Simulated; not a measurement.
Debugging vertical energies of changing the electron count of FH₄ISi₂, SMILES F[SiH]([SiH3])I (Python API).

Script `fh4isi2.py`:
```python
'''Vertical ionisation energy and electron affinity of FH4ISi2.'''

import dft as az


def single_point(molecule, charge=0, unpaired=0):
    calc = (
        molecule
        .basis(gaussian='def2-SVPD')
        .correlation('MP2')
    )
    if charge:
        calc = calc.charge(charge)
    if unpaired:
        calc = calc.spin('collinear', total=unpaired)
    return calc.run(threads=1, pin='off').report['free_energy_ev']

system = (
    az.Crystal.molecule()
    .atom('F', (-1.1792, 1.8635, 0.3046))
    .atom('Si', (-0.378, 0.8682, -0.5874))
    .atom('Si', (0.4773, -0.7964, 0.7186))
    .atom('I', (-1.7757, -0.0739, -2.304))
    .atom('H', (0.7108, 1.6169, -1.294))
    .atom('H', (1.4212, -0.2254, 1.7699))
    .atom('H', (1.3323, -1.7525, -0.083))
    .atom('H', (-0.5165, -1.5574, 1.4196))
)

# delta-SCF style differences, no relaxation
parent = single_point(system, 0, 0)
cation = single_point(system, 1, 1)
print(f'E(N)   = {parent:.5f} eV')
print(f'E(N-1) = {cation:.5f} eV  (1 unpaired)')
print(f'vertical ionisation energy {cation - parent:.3f} eV')
anion = single_point(system, -1, 1)
print(f'E(N+1) = {anion:.5f} eV  (1 unpaired)')
print(f'vertical electron affinity {parent - anion:.3f} eV' + ('' if anion < parent else ' (unbound in this basis)'))
print(f'fundamental gap IP - EA = {cation + anion - 2 * parent:.3f} eV')
```

Output of `python fh4isi2.py`:
```text
Traceback (most recent call last):
  File "fh4isi2.py", line 31, in <module>
    parent = single_point(system, 0, 0)
  File "fh4isi2.py", line 9, in single_point
    .basis(gaussian='def2-SVPD')
     ^^^^^
AttributeError: 'Crystal' object has no attribute 'basis'
```

Why does it end like this?

The fault: settings are called on the crystal, without .calculation(). Mended:

```diff
--- before
+++ after
@@ -7,3 +7,3 @@
     calc = (
-        molecule
+        molecule.calculation()
         .basis(gaussian='def2-SVPD')
```

After the fix:

Output of `python fh4isi2.py`:
```text
E(N)   = -26575.82765 eV
E(N-1) = -26565.89067 eV  (1 unpaired)
vertical ionisation energy 9.937 eV
E(N+1) = -26574.85382 eV  (1 unpaired)
vertical electron affinity -0.974 eV (unbound in this basis)
fundamental gap IP - EA = 10.911 eV
```

Total energies depend on the basis set; only differences at equal settings carry meaning. The geometry is a force-field or estimated start, not a minimum of this method, and the basis set is short of its limit. All parts are taken at fixed geometry, without zero-point energy. At an unrelaxed start these energies can be a whole eV from those at the minimum, and a small affinity can change sign. def2 sets replace the cores of elements past krypton by effective core potentials. A negative electron affinity means that the anion is unbound here; its size hangs on the basis and tends to about zero as the basis grows, and so does its part in any gap built on it. Timing: 86 s on 1 thread of Arm Neoverse V1 (shared host), peak memory 0.6 GiB.
